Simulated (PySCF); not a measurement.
# CH7BFP: core binding energies at several levels of theory, part 2 of 3

PySCF 2.14.0. Atoms count from 0.

## 6. X-ray photoelectron lines: PBE, X2C

The job: settings as JSON, then the geometry in Å.

```
{"job": {"kind": "xps", "xc": "PBE"}, "charge": 0, "multiplicity": 1}
F     -0.826176    -1.593284    -0.761538
C     -1.287547    -0.682730     0.199079
B     -0.494453     0.710942     0.069869
P      1.377033     0.235515    -0.145280
H     -2.369756    -0.539967     0.035302
H     -1.171435    -1.169159     1.184760
H     -0.693820     1.323452    -0.970533
H     -0.520771     1.429350     1.058656
H      1.994972    -0.599576     0.819847
H      2.294310     1.311611    -0.170094
H      1.735080    -0.442319    -1.332197
```

Method: delta-SCF UKS PBE, pcX-2 on the ionised atom, pcseg-1 elsewhere, spin-free X2C.

The log of the run:

```text
ground state, core basis on atom 0 (F), 126 functions
  cycle   1  E = -508.75257301  |g| = 5.84e-01
  cycle   2  E = -508.60667490  |g| = 1.03e+00
  cycle   3  E = -508.83679798  |g| = 1.17e-01
  cycle   4  E = -508.83903013  |g| = 5.78e-02
  cycle   5  E = -508.83980963  |g| = 1.20e-02
  cycle   6  E = -508.83983909  |g| = 4.43e-03
  cycle   7  E = -508.83984225  |g| = 4.25e-04
  E(ground) = -508.84014769 Eh
hole in F 1s of atom 0
  cycle   1  E = -482.55774344  |g| = 2.61e+00
  cycle   2  E = -481.77366566  |g| = 2.57e+00
  cycle   3  E = -483.25684443  |g| = 6.29e-01
  cycle   4  E = -483.37422167  |g| = 4.05e-01
  cycle   5  E = -483.46373382  |g| = 5.79e-02
  cycle   6  E = -483.46497150  |g| = 1.88e-02
  cycle   7  E = -483.46518546  |g| = 4.18e-03
  cycle   8  E = -483.46519740  |g| = 9.10e-04
  cycle   9  E = -483.46519771  |g| = 2.07e-04
  E(ion) = -483.46532115 Eh   <S^2> = 0.7545   hole on atom = 1.000   binding energy = 690.484 eV
ground state, core basis on atom 1 (C), 126 functions
  cycle   1  E = -508.79089309  |g| = 8.55e-02
  cycle   2  E = -508.78970040  |g| = 9.58e-02
  cycle   3  E = -508.79101301  |g| = 4.00e-02
  cycle   4  E = -508.79128510  |g| = 4.32e-03
  cycle   5  E = -508.79129090  |g| = 5.21e-04
  cycle   6  E = -508.79129101  |g| = 1.22e-04
  E(ground) = -508.79142919 Eh
hole in C 1s of atom 1
  cycle   1  E = -497.55318947  |g| = 1.52e+00
  cycle   2  E = -495.41001329  |g| = 2.49e+00
  cycle   3  E = -497.93515083  |g| = 6.14e-01
  cycle   4  E = -498.01304109  |g| = 5.07e-01
  cycle   5  E = -498.10037079  |g| = 1.04e-01
  cycle   6  E = -498.10379591  |g| = 2.83e-02
  cycle   7  E = -498.10432567  |g| = 6.18e-03
  cycle   8  E = -498.10434820  |g| = 1.47e-03
  cycle   9  E = -498.10434954  |g| = 4.83e-04
  E(ion) = -498.10451254 Eh   <S^2> = 0.7620   hole on atom = 1.000   binding energy = 290.806 eV
ground state, core basis on atom 2 (B), 126 functions
  cycle   1  E = -508.78246311  |g| = 5.84e-02
  cycle   2  E = -508.78231726  |g| = 3.50e-02
  cycle   3  E = -508.78233012  |g| = 3.55e-02
  cycle   4  E = -508.78254873  |g| = 4.36e-03
  cycle   5  E = -508.78255577  |g| = 5.77e-04
  cycle   6  E = -508.78255435  |g| = 9.21e-05
  E(ground) = -508.78272520 Eh
hole in B 1s of atom 2
  cycle   1  E = -501.24869853  |g| = 1.19e+00
  cycle   2  E = -500.38166956  |g| = 1.68e+00
  cycle   3  E = -501.62694025  |g| = 3.29e-01
  cycle   4  E = -501.66100547  |g| = 2.41e-01
  cycle   5  E = -501.67919394  |g| = 5.22e-02
  cycle   6  E = -501.68043534  |g| = 9.25e-03
  cycle   7  E = -501.68048249  |g| = 3.09e-03
  cycle   8  E = -501.68048684  |g| = 7.38e-04
  cycle   9  E = -501.68048743  |g| = 2.65e-04
  E(ion) = -501.68061806 Eh   <S^2> = 0.7623   hole on atom = 1.000   binding energy = 193.258 eV
ground state, core basis on atom 3 (P), 137 functions
  cycle   1  E = -508.88588569  |g| = 3.10e-01
  cycle   2  E = -508.88592705  |g| = 4.46e-02
  cycle   3  E = -508.88582698  |g| = 3.93e-02
  cycle   4  E = -508.88608232  |g| = 1.31e-02
  cycle   5  E = -508.88611725  |g| = 2.75e-03
  cycle   6  E = -508.88611840  |g| = 2.78e-04
  E(ground) = -508.88631830 Eh
hole in P 1s of atom 3
  cycle   1  E = -428.80401258  |g| = 4.79e+00
  cycle   2  E = -424.83471551  |g| = 3.38e+00
  cycle   3  E = -414.89040226  |g| = 3.91e+00
  cycle   4  E = -429.63183786  |g| = 8.36e-01
  cycle   5  E = -429.63758815  |g| = 8.70e-01
  cycle   6  E = -429.92974442  |g| = 1.63e-01
  cycle   7  E = -429.93956915  |g| = 8.27e-02
  cycle   8  E = -429.94286185  |g| = 1.75e-02
  cycle   9  E = -429.94310113  |g| = 3.20e-03
  cycle  10  E = -429.94310742  |g| = 1.02e-03
  cycle  11  E = -429.94310781  |g| = 2.90e-04
  E(ion) = -429.94331729 Eh   <S^2> = 0.7513   hole on atom = 1.000   binding energy = 2148.148 eV
hole in P 2p of atom 3
  cycle   1  E = -503.45223301  |g| = 1.38e+00
  cycle   2  E = -500.57518618  |g| = 2.45e+00
  cycle   3  E = -503.51424039  |g| = 7.81e-01
  cycle   4  E = -503.80770220  |g| = 2.17e-01
  cycle   5  E = -503.81024986  |g| = 1.60e-01
  cycle   6  E = -503.82483601  |g| = 5.55e-02
  cycle   7  E = -503.82611750  |g| = 1.15e-02
  cycle   8  E = -503.82619677  |g| = 3.15e-03
  cycle   9  E = -503.82620235  |g| = 1.22e-03
  cycle  10  E = -503.82620300  |g| = 2.84e-04
  E(ion) = -503.82639015 Eh   <S^2> = 0.7516   hole on atom = 1.002   binding energy = 137.688 eV
  2p3/2 = 137.462 eV   2p1/2 = 138.354 eV
```

It took 14 s on 1 thread of Arm Neoverse V1, shared host; peak memory 0.48 GiB.

The holes in one table. −ε is the ground-state orbital energy:

```csv
hole,stands for,environment,ΔSCF (eV; 2p as the shell's mean),−ε (eV),⟨S²⟩
F1s on F0,F0,fluorine on an sp3 carbon,690.48,659.5,0.754
C1s on C1,C1,sp3 CH2 bonded to B and F,290.81,269.9,0.762
B1s on B2,B2,"boron bonded to C, P, 2 H",193.26,175.6,0.762
P1s on P3,P3,"phosphorus bonded to B, 3 H",2148.15,2083.0,0.751
P2p on P3,P3,"phosphorus bonded to B, 3 H",137.76,124.4,0.752
```

With the spin-orbit splitting: P3 2p3/2 137.46, 2p1/2 138.35 eV. The table gives each 2p level as the mean over the whole 2p shell (two parts 2p3/2, one part 2p1/2), which differs a little from the single hole in the log.

## 7. Core-electron binding energies: HF, X2C

Same as in step 6 but for these lines:

```diff
@@ -1,2 +1,2 @@
-{"job": {"kind": "xps", "xc": "PBE"}, "charge": 0, "multiplicity": 1}
+{"job": {"kind": "xps", "xc": "HF"}, "charge": 0, "multiplicity": 1}
 F     -0.826176    -1.593284    -0.761538
```

Method: delta-SCF UKS HF, pcX-2 on the ionised atom, pcseg-1 elsewhere, spin-free X2C.

The log of the run:

```text
ground state, core basis on atom 0 (F), 126 functions
  cycle   1  E = -507.53019795  |g| = 5.44e-01
  cycle   2  E = -507.59981661  |g| = 3.00e-01
  cycle   3  E = -507.61363413  |g| = 6.09e-02
  cycle   4  E = -507.61493695  |g| = 1.40e-02
  cycle   5  E = -507.61502189  |g| = 3.03e-03
  cycle   6  E = -507.61502739  |g| = 8.64e-04
  cycle   7  E = -507.61502778  |g| = 2.61e-04
  E(ground) = -507.61502778 Eh
hole in F 1s of atom 0
  cycle   1  E = -481.33928643  |g| = 2.56e+00
  cycle   2  E = -482.00763318  |g| = 1.18e+00
  cycle   3  E = -482.23370887  |g| = 8.23e-02
  cycle   4  E = -482.23549896  |g| = 1.79e-02
  cycle   5  E = -482.23571740  |g| = 7.84e-03
  cycle   6  E = -482.23576419  |g| = 2.32e-03
  cycle   7  E = -482.23576946  |g| = 7.22e-04
  cycle   8  E = -482.23577016  |g| = 2.34e-04
  E(ion) = -482.23577016 Eh   <S^2> = 0.7617   hole on atom = 1.000   binding energy = 690.605 eV
ground state, core basis on atom 1 (C), 126 functions
  cycle   1  E = -507.56331699  |g| = 5.11e-02
  cycle   2  E = -507.56356148  |g| = 3.04e-02
  cycle   3  E = -507.56370106  |g| = 2.49e-03
  cycle   4  E = -507.56370279  |g| = 4.37e-04
  E(ground) = -507.56370279 Eh
hole in C 1s of atom 1
  cycle   1  E = -496.29618931  |g| = 1.48e+00
  cycle   2  E = -496.63738568  |g| = 7.91e-01
  cycle   3  E = -496.83285914  |g| = 1.50e-01
  cycle   4  E = -496.84056787  |g| = 4.79e-02
  cycle   5  E = -496.84163073  |g| = 1.80e-02
  cycle   6  E = -496.84222222  |g| = 1.14e-02
  cycle   7  E = -496.84263468  |g| = 5.05e-03
  cycle   8  E = -496.84271928  |g| = 2.49e-03
  cycle   9  E = -496.84273761  |g| = 1.27e-03
  cycle  10  E = -496.84274275  |g| = 3.93e-04
  E(ion) = -496.84274275 Eh   <S^2> = 0.7988   hole on atom = 1.000   binding energy = 291.732 eV
ground state, core basis on atom 2 (B), 126 functions
  cycle   1  E = -507.55515273  |g| = 2.40e-02
  cycle   2  E = -507.55524043  |g| = 4.29e-03
  cycle   3  E = -507.55524642  |g| = 1.49e-03
  cycle   4  E = -507.55524720  |g| = 4.20e-04
  E(ground) = -507.55524720 Eh
hole in B 1s of atom 2
  cycle   1  E = -500.01130700  |g| = 1.17e+00
  cycle   2  E = -500.32034180  |g| = 5.04e-01
  cycle   3  E = -500.42982299  |g| = 9.04e-02
  cycle   4  E = -500.43390500  |g| = 2.21e-02
  cycle   5  E = -500.43429641  |g| = 1.32e-02
  cycle   6  E = -500.43461948  |g| = 7.80e-03
  cycle   7  E = -500.43482817  |g| = 2.40e-03
  cycle   8  E = -500.43484694  |g| = 7.15e-04
  cycle   9  E = -500.43484799  |g| = 3.22e-04
  E(ion) = -500.43484799 Eh   <S^2> = 0.7863   hole on atom = 1.000   binding energy = 193.756 eV
ground state, core basis on atom 3 (P), 137 functions
  cycle   1  E = -507.65834493  |g| = 8.41e-02
  cycle   2  E = -507.65853460  |g| = 7.50e-03
  cycle   3  E = -507.65854526  |g| = 2.03e-03
  cycle   4  E = -507.65854662  |g| = 7.94e-04
  cycle   5  E = -507.65854690  |g| = 2.87e-04
  E(ground) = -507.65854690 Eh
hole in P 1s of atom 3
  cycle   1  E = -427.43125005  |g| = 4.68e+00
  cycle   2  E = -428.40946206  |g| = 1.07e+00
  cycle   3  E = -428.52958049  |g| = 1.05e-01
  cycle   4  E = -428.53294783  |g| = 1.88e-02
  cycle   5  E = -428.53315663  |g| = 5.46e-03
  cycle   6  E = -428.53320130  |g| = 2.94e-03
  cycle   7  E = -428.53321537  |g| = 1.76e-03
  cycle   8  E = -428.53322326  |g| = 8.61e-04
  cycle   9  E = -428.53322551  |g| = 3.26e-04
  E(ion) = -428.53322551 Eh   <S^2> = 0.7549   hole on atom = 1.000   binding energy = 2153.110 eV
hole in P 2p of atom 3
  cycle   1  E = -502.21559254  |g| = 1.34e+00
  cycle   2  E = -502.53122397  |g| = 4.67e-01
  cycle   3  E = -502.57529906  |g| = 3.04e-02
  cycle   4  E = -502.57589899  |g| = 1.09e-02
  cycle   5  E = -502.57602126  |g| = 5.11e-03
  cycle   6  E = -502.57606652  |g| = 2.75e-03
  cycle   7  E = -502.57607972  |g| = 1.53e-03
  cycle   8  E = -502.57608601  |g| = 6.88e-04
  cycle   9  E = -502.57608731  |g| = 2.27e-04
  E(ion) = -502.57608731 Eh   <S^2> = 0.7591   hole on atom = 1.002   binding energy = 138.301 eV
  2p3/2 = 138.035 eV   2p1/2 = 138.888 eV
```

Wall time 12 s (1 thread of Arm Neoverse V1, shared host); peak memory 0.48 GiB.

The holes in one table. −ε is the ground-state orbital energy:

| hole | stands for | environment | ΔSCF (eV; 2p as the shell's mean) | −ε (eV) | ⟨S²⟩ |
| --- | --- | --- | --- | --- | --- |
| F1s on F0 | F0 | fluorine on an sp3 carbon | 690.60 | 715.0 | 0.762 |
| C1s on C1 | C1 | sp3 CH2 bonded to B and F | 291.73 | 306.6 | 0.799 |
| B1s on B2 | B2 | boron bonded to C, P, 2 H | 193.76 | 205.3 | 0.786 |
| P1s on P3 | P3 | phosphorus bonded to B, 3 H | 2153.11 | 2183.1 | 0.755 |
| P2p on P3 | P3 | phosphorus bonded to B, 3 H | 138.32 | 148.1 | 0.759 |

With the spin-orbit splitting: P3 2p3/2 138.04, 2p1/2 138.89 eV. The table gives each 2p level as the mean over the whole 2p shell (two parts 2p3/2, one part 2p1/2), which differs a little from the single hole in the log.

## 8. Core holes by ΔSCF: SCAN, X2C

Same as in step 7 but for these lines:

```diff
@@ -1,2 +1,2 @@
-{"job": {"kind": "xps", "xc": "HF"}, "charge": 0, "multiplicity": 1}
+{"job": {"kind": "xps", "basis": "pcX-1"}, "charge": 0, "multiplicity": 1}
 F     -0.826176    -1.593284    -0.761538
```

Level: delta-SCF UKS SCAN, pcX-1 on the ionised atom, pcseg-1 elsewhere, spin-free X2C.

The log of the run:

```text
ground state, core basis on atom 0 (F), 105 functions
  cycle   1  E = -509.00750497  |g| = 5.87e-01
  cycle   2  E = -508.93747472  |g| = 8.87e-01
  cycle   3  E = -509.08017572  |g| = 8.72e-02
  cycle   4  E = -509.08140343  |g| = 4.33e-02
  cycle   5  E = -509.08189102  |g| = 7.23e-03
  cycle   6  E = -509.08190289  |g| = 2.48e-03
  cycle   7  E = -509.08190459  |g| = 7.27e-04
  cycle   8  E = -509.08190452  |g| = 1.16e-04
  E(ground) = -509.10495038 Eh
hole in F 1s of atom 0
  cycle   1  E = -482.78497196  |g| = 2.57e+00
  cycle   2  E = -482.49992178  |g| = 2.19e+00
  cycle   3  E = -483.56252768  |g| = 4.45e-01
  cycle   4  E = -483.62447768  |g| = 2.37e-01
  cycle   5  E = -483.65741726  |g| = 4.24e-02
  cycle   6  E = -483.65822979  |g| = 8.72e-03
  cycle   7  E = -483.65827202  |g| = 2.86e-03
  cycle   8  E = -483.65827625  |g| = 7.95e-04
  cycle   9  E = -483.65827785  |g| = 2.08e-04
  E(ion) = -483.68688100 Eh   <S^2> = 0.7566   hole on atom = 1.000   binding energy = 691.661 eV
ground state, core basis on atom 1 (C), 105 functions
  cycle   1  E = -509.08562079  |g| = 4.41e-02
  cycle   2  E = -509.08534914  |g| = 5.67e-02
  cycle   3  E = -509.08595000  |g| = 6.43e-03
  cycle   4  E = -509.08595192  |g| = 4.72e-03
  cycle   5  E = -509.08595673  |g| = 6.01e-04
  cycle   6  E = -509.08595737  |g| = 8.94e-05
  E(ground) = -509.10650164 Eh
hole in C 1s of atom 1
  cycle   1  E = -497.81392361  |g| = 1.50e+00
  cycle   2  E = -496.47685598  |g| = 2.12e+00
  cycle   3  E = -498.27835851  |g| = 4.30e-01
  cycle   4  E = -498.33461500  |g| = 2.75e-01
  cycle   5  E = -498.36101675  |g| = 1.03e-01
  cycle   6  E = -498.36433130  |g| = 1.98e-02
  cycle   7  E = -498.36459220  |g| = 5.93e-03
  cycle   8  E = -498.36462601  |g| = 2.63e-03
  cycle   9  E = -498.36463405  |g| = 1.26e-03
  cycle  10  E = -498.36463604  |g| = 3.87e-04
  E(ion) = -498.38550797 Eh   <S^2> = 0.7718   hole on atom = 1.000   binding energy = 291.733 eV
ground state, core basis on atom 2 (B), 105 functions
  cycle   1  E = -509.08427678  |g| = 3.63e-02
  cycle   2  E = -509.08400778  |g| = 4.51e-02
  cycle   3  E = -509.08452830  |g| = 8.14e-03
  cycle   4  E = -509.08453672  |g| = 4.53e-03
  cycle   5  E = -509.08454116  |g| = 3.09e-04
  E(ground) = -509.10651562 Eh
hole in B 1s of atom 2
  cycle   1  E = -501.53443787  |g| = 1.18e+00
  cycle   2  E = -500.95996071  |g| = 1.46e+00
  cycle   3  E = -501.90837297  |g| = 2.97e-01
  cycle   4  E = -501.94213398  |g| = 1.87e-01
  cycle   5  E = -501.95314367  |g| = 3.93e-02
  cycle   6  E = -501.95378851  |g| = 8.83e-03
  cycle   7  E = -501.95383566  |g| = 5.43e-03
  cycle   8  E = -501.95385649  |g| = 1.75e-03
  cycle   9  E = -501.95385965  |g| = 8.24e-04
  cycle  10  E = -501.95386148  |g| = 3.26e-04
  E(ion) = -501.97763954 Eh   <S^2> = 0.7727   hole on atom = 1.000   binding energy = 193.987 eV
ground state, core basis on atom 3 (P), 117 functions
  cycle   1  E = -509.20170844  |g| = 2.13e-01
  cycle   2  E = -509.20174010  |g| = 3.04e-02
  cycle   3  E = -509.20170142  |g| = 3.53e-02
  cycle   4  E = -509.20201329  |g| = 3.90e-03
  cycle   5  E = -509.20201318  |g| = 3.01e-03
  cycle   6  E = -509.20201648  |g| = 1.67e-04
  E(ground) = -509.19197391 Eh
hole in P 1s of atom 3
  cycle   1  E = -428.98209655  |g| = 4.71e+00
  cycle   2  E = -427.70999328  |g| = 2.62e+00
  cycle   3  E = -426.57386227  |g| = 2.30e+00
  cycle   4  E = -430.04536242  |g| = 3.47e-01
  cycle   5  E = -430.06745541  |g| = 2.89e-01
  cycle   6  E = -430.11449048  |g| = 2.29e-02
  cycle   7  E = -430.11474108  |g| = 7.42e-03
  cycle   8  E = -430.11477547  |g| = 3.12e-03
  cycle   9  E = -430.11478138  |g| = 8.24e-04
  cycle  10  E = -430.11478198  |g| = 4.87e-04
  E(ion) = -430.10683674 Eh   <S^2> = 0.7520   hole on atom = 1.000   binding energy = 2152.016 eV
hole in P 2p of atom 3
  cycle   1  E = -503.71626016  |g| = 1.38e+00
  cycle   2  E = -503.03719028  |g| = 1.51e+00
  cycle   3  E = -503.95821547  |g| = 4.46e-01
  cycle   4  E = -504.08622796  |g| = 1.14e-01
  cycle   5  E = -504.09081353  |g| = 5.47e-02
  cycle   6  E = -504.09256685  |g| = 1.10e-02
  cycle   7  E = -504.09263438  |g| = 4.67e-03
  cycle   8  E = -504.09264558  |g| = 2.40e-03
  cycle   9  E = -504.09264791  |g| = 7.99e-04
  cycle  10  E = -504.09264800  |g| = 3.66e-04
  E(ion) = -504.09296973 Eh   <S^2> = 0.7529   hole on atom = 1.002   binding energy = 138.751 eV
  2p3/2 = 138.529 eV   2p1/2 = 139.417 eV
```

It took 18 s on 1 thread of Arm Neoverse V1, shared host; peak memory 0.48 GiB.

The holes in one table. −ε is the ground-state orbital energy:

| hole | stands for | environment | ΔSCF (eV; 2p as the shell's mean) | −ε (eV) | ⟨S²⟩ |
| --- | --- | --- | --- | --- | --- |
| F1s on F0 | F0 | fluorine on an sp3 carbon | 691.66 | 665.1 | 0.757 |
| C1s on C1 | C1 | sp3 CH2 bonded to B and F | 291.73 | 274.4 | 0.772 |
| B1s on B2 | B2 | boron bonded to C, P, 2 H | 193.99 | 178.5 | 0.773 |
| P1s on P3 | P3 | phosphorus bonded to B, 3 H | 2152.02 | 2094.4 | 0.752 |
| P2p on P3 | P3 | phosphorus bonded to B, 3 H | 138.83 | 127.4 | 0.753 |

With the spin-orbit splitting: P3 2p3/2 138.53, 2p1/2 139.42 eV. The table gives each 2p level as the mean over the whole 2p shell (two parts 2p3/2, one part 2p1/2), which differs a little from the single hole in the log.

## 9. X-ray photoelectron lines: SCAN, X2C

Same as in step 8 but for these lines:

```diff
@@ -1,2 +1,2 @@
-{"job": {"kind": "xps", "basis": "pcX-1"}, "charge": 0, "multiplicity": 1}
+{"job": {"kind": "xps", "basis": "def2-TZVP"}, "charge": 0, "multiplicity": 1}
 F     -0.826176    -1.593284    -0.761538
```

Method: delta-SCF UKS SCAN, def2-TZVP on the ionised atom, pcseg-1 elsewhere, spin-free X2C.

The log of the run:

```text
ground state, core basis on atom 0 (F), 112 functions
  cycle   1  E = -509.06836517  |g| = 5.79e-01
  cycle   2  E = -508.98079760  |g| = 9.40e-01
  cycle   3  E = -509.14181438  |g| = 1.03e-01
  cycle   4  E = -509.14389004  |g| = 4.26e-02
  cycle   5  E = -509.14436554  |g| = 7.88e-03
  cycle   6  E = -509.14437876  |g| = 2.64e-03
  cycle   7  E = -509.14438063  |g| = 7.39e-04
  cycle   8  E = -509.14437968  |g| = 1.17e-04
  E(ground) = -509.16720708 Eh
hole in F 1s of atom 0
  cycle   1  E = -482.83083842  |g| = 2.46e+00
  cycle   2  E = -482.55847995  |g| = 1.97e+00
  cycle   3  E = -483.57809813  |g| = 4.92e-01
  cycle   4  E = -483.66705283  |g| = 2.23e-01
  cycle   5  E = -483.69518623  |g| = 5.04e-02
  cycle   6  E = -483.69631629  |g| = 8.39e-03
  cycle   7  E = -483.69635621  |g| = 2.97e-03
  cycle   8  E = -483.69636142  |g| = 8.81e-04
  cycle   9  E = -483.69636330  |g| = 2.04e-04
  E(ion) = -483.72535398 Eh   <S^2> = 0.7564   hole on atom = 1.000   binding energy = 692.308 eV
ground state, core basis on atom 1 (C), 112 functions
  cycle   1  E = -509.10646178  |g| = 6.01e-02
  cycle   2  E = -509.10534229  |g| = 1.03e-01
  cycle   3  E = -509.10699107  |g| = 6.60e-03
  cycle   4  E = -509.10699936  |g| = 2.18e-03
  cycle   5  E = -509.10699834  |g| = 4.81e-04
  E(ground) = -509.12787040 Eh
hole in C 1s of atom 1
  cycle   1  E = -497.83397795  |g| = 1.46e+00
  cycle   2  E = -496.51101137  |g| = 1.99e+00
  cycle   3  E = -498.26555970  |g| = 4.66e-01
  cycle   4  E = -498.34233584  |g| = 2.74e-01
  cycle   5  E = -498.36833757  |g| = 1.03e-01
  cycle   6  E = -498.37167994  |g| = 2.18e-02
  cycle   7  E = -498.37199534  |g| = 5.84e-03
  cycle   8  E = -498.37202770  |g| = 2.82e-03
  cycle   9  E = -498.37203808  |g| = 1.28e-03
  cycle  10  E = -498.37203907  |g| = 4.04e-04
  E(ion) = -498.39296065 Eh   <S^2> = 0.7703   hole on atom = 1.000   binding energy = 292.112 eV
ground state, core basis on atom 2 (B), 112 functions
  cycle   1  E = -509.09834830  |g| = 3.03e-02
  cycle   2  E = -509.09825466  |g| = 3.08e-02
  cycle   3  E = -509.09853162  |g| = 5.98e-03
  cycle   4  E = -509.09854227  |g| = 2.45e-03
  cycle   5  E = -509.09854297  |g| = 3.56e-04
  E(ground) = -509.12042591 Eh
hole in B 1s of atom 2
  cycle   1  E = -501.54499424  |g| = 1.15e+00
  cycle   2  E = -501.00783988  |g| = 1.34e+00
  cycle   3  E = -501.89196849  |g| = 3.36e-01
  cycle   4  E = -501.94182541  |g| = 1.85e-01
  cycle   5  E = -501.95253290  |g| = 3.97e-02
  cycle   6  E = -501.95320409  |g| = 7.84e-03
  cycle   7  E = -501.95325190  |g| = 4.28e-03
  cycle   8  E = -501.95327365  |g| = 1.88e-03
  cycle   9  E = -501.95327723  |g| = 7.49e-04
  cycle  10  E = -501.95327872  |g| = 2.22e-04
  E(ion) = -501.97754209 Eh   <S^2> = 0.7702   hole on atom = 1.000   binding energy = 194.368 eV
ground state, core basis on atom 3 (P), 114 functions
  cycle   1  E = -509.12493960  |g| = 2.93e-02
  cycle   2  E = -509.12477505  |g| = 3.82e-02
  cycle   3  E = -509.12516090  |g| = 6.83e-03
  cycle   4  E = -509.12516657  |g| = 3.49e-03
  cycle   5  E = -509.12517008  |g| = 2.14e-04
  E(ground) = -509.11668752 Eh
hole in P 1s of atom 3
  cycle   1  E = -428.88659988  |g| = 3.19e+00
  cycle   2  E = -426.26763166  |g| = 2.69e+00
  cycle   3  E = -424.74059509  |g| = 2.32e+00
  cycle   4  E = -429.80113785  |g| = 3.98e-01
  cycle   5  E = -429.82653086  |g| = 3.46e-01
  cycle   6  E = -429.89069762  |g| = 6.20e-02
  cycle   7  E = -429.89240754  |g| = 3.09e-02
  cycle   8  E = -429.89277136  |g| = 5.71e-03
  cycle   9  E = -429.89278886  |g| = 3.09e-03
  cycle  10  E = -429.89279588  |g| = 6.90e-04
  cycle  11  E = -429.89279596  |g| = 2.09e-04
  E(ion) = -429.88636257 Eh   <S^2> = 0.7519   hole on atom = 1.000   binding energy = 2155.967 eV
hole in P 2p of atom 3
  cycle   1  E = -503.63860032  |g| = 1.33e+00
  cycle   2  E = -502.07107717  |g| = 1.90e+00
  cycle   3  E = -503.79981610  |g| = 5.89e-01
  cycle   4  E = -503.99964432  |g| = 1.62e-01
  cycle   5  E = -504.00583674  |g| = 9.29e-02
  cycle   6  E = -504.01029529  |g| = 3.31e-02
  cycle   7  E = -504.01070408  |g| = 8.94e-03
  cycle   8  E = -504.01074983  |g| = 2.19e-03
  cycle   9  E = -504.01075359  |g| = 8.86e-04
  cycle  10  E = -504.01075303  |g| = 3.88e-04
  E(ion) = -504.01375859 Eh   <S^2> = 0.7530   hole on atom = 1.002   binding energy = 138.858 eV
  2p3/2 = 138.648 eV   2p1/2 = 139.524 eV
```

Wall time 20 s (1 thread of Arm Neoverse V1, shared host); peak memory 0.48 GiB.

The holes in one table. −ε is the ground-state orbital energy:

| hole | stands for | environment | ΔSCF (eV; 2p as the shell's mean) | −ε (eV) | ⟨S²⟩ |
| --- | --- | --- | --- | --- | --- |
| F1s on F0 | F0 | fluorine on an sp3 carbon | 692.31 | 665.7 | 0.756 |
| C1s on C1 | C1 | sp3 CH2 bonded to B and F | 292.11 | 274.4 | 0.770 |
| B1s on B2 | B2 | boron bonded to C, P, 2 H | 194.37 | 178.6 | 0.770 |
| P1s on P3 | P3 | phosphorus bonded to B, 3 H | 2155.97 | 2095.4 | 0.752 |
| P2p on P3 | P3 | phosphorus bonded to B, 3 H | 138.94 | 127.5 | 0.753 |

With the spin-orbit splitting: P3 2p3/2 138.65, 2p1/2 139.52 eV. The table gives each 2p level as the mean over the whole 2p shell (two parts 2p3/2, one part 2p1/2), which differs a little from the single hole in the log.

(Part 2 of 3 ends here.)
